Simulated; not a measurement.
# GaP (oS24): the structure under pressure

Method: DFT r2SCAN, scalar-relativistic, plane waves, PAW.

**1. The starting structure**

The structure is orthorhombic, space group Cmcm (No. 63). The conventional cell has a = 4.621 Å, b = 4.927 Å, c = 13.335 Å, α = 90.00°, β = 90.00°, γ = 90.00°. Around Ga (site symmetry m) lie 6 P at 2.33 to 2.56 Å and 2 Ga at 2.61 to 2.64 Å. Ga (site symmetry m2m) is surrounded by 6 P at 2.31 to 2.58 Å and 2 Ga at 2.61 Å. P (site symmetry m) has 1 P at 2.17 Å and 6 Ga at 2.33 to 2.58 Å as nearest neighbours. Around P (site symmetry m2m) lie 6 Ga at 2.31 to 2.58 Å.

Structure file:

```xyz
12
Lattice="2.3105 -2.4635 0.0000 2.3105 2.4635 0.0000 0.0000 0.0000 13.3350" Properties=species:S:1:pos:R:3 pbc="T T T"
Ga    2.3105   -1.9393    7.8797
Ga    2.3105    1.9393    5.4553
Ga    2.3105    1.9393    1.2122
Ga    2.3105   -1.9393   12.1228
Ga    2.3105    0.4183    3.3338
Ga    2.3105   -0.4183   10.0013
P     2.3105   -0.5469    0.9375
P     2.3105    0.5469   12.3975
P     2.3105    0.5469    7.6050
P     2.3105   -0.5469    5.7300
P     2.3105   -1.9294    3.3338
P     2.3105    1.9294   10.0013
```

**2. Cell and atoms relaxed at 30.7 GPa**

input.yaml reads:

```yaml
crystal:
  lattice:
    - [2.3105, -2.4635, 0.0]
    - [2.3105, 2.4635, 0.0]
    - [0.0, 0.0, 13.335]
  atoms:
    - { symbol: Ga, position: [0.8936, 0.1064, 0.5909] }
    - { symbol: Ga, position: [0.1064, 0.8936, 0.4091] }
    - { symbol: Ga, position: [0.1064, 0.8936, 0.0909] }
    - { symbol: Ga, position: [0.8936, 0.1064, 0.9091] }
    - { symbol: Ga, position: [0.4151, 0.5849, 0.25] }
    - { symbol: Ga, position: [0.5849, 0.4151, 0.75] }
    - { symbol: P, position: [0.611, 0.389, 0.0703] }
    - { symbol: P, position: [0.389, 0.611, 0.9297] }
    - { symbol: P, position: [0.389, 0.611, 0.5703] }
    - { symbol: P, position: [0.611, 0.389, 0.4297] }
    - { symbol: P, position: [0.8916, 0.1084, 0.25] }
    - { symbol: P, position: [0.1084, 0.8916, 0.75] }
scf:
  occupations: { method: gaussian, width: 0.1 }
output:
  forces: true
  stress: true
  eigenvalues: true
  write_density: true
  write_potential: true
  elf: true
  volumetric_format: npy
hamiltonian:
  xc: r2scan
basis:
  ecutwfc: 500
kpoints:
  mp_grid: { grid: [12, 12, 4] }
relax:
  f_tol: 0.005
  max_steps: 60
  cell: { stress_tol: 0.05, p_target: 30.7 }
```

Run with:

```bash
> dft run input.yaml --threads 4 --pin off --max-ram 10240MiB --backend cpu --events-out ev --progress --plain --runs-dir out
```

Q: Estimate wall time and peak memory on 4 threads of Intel Xeon Platinum 8259CL at 2.50GHz (Skylake/Cascade Lake), shared host.

About 6.9 min, with a peak of 1.8 GiB.
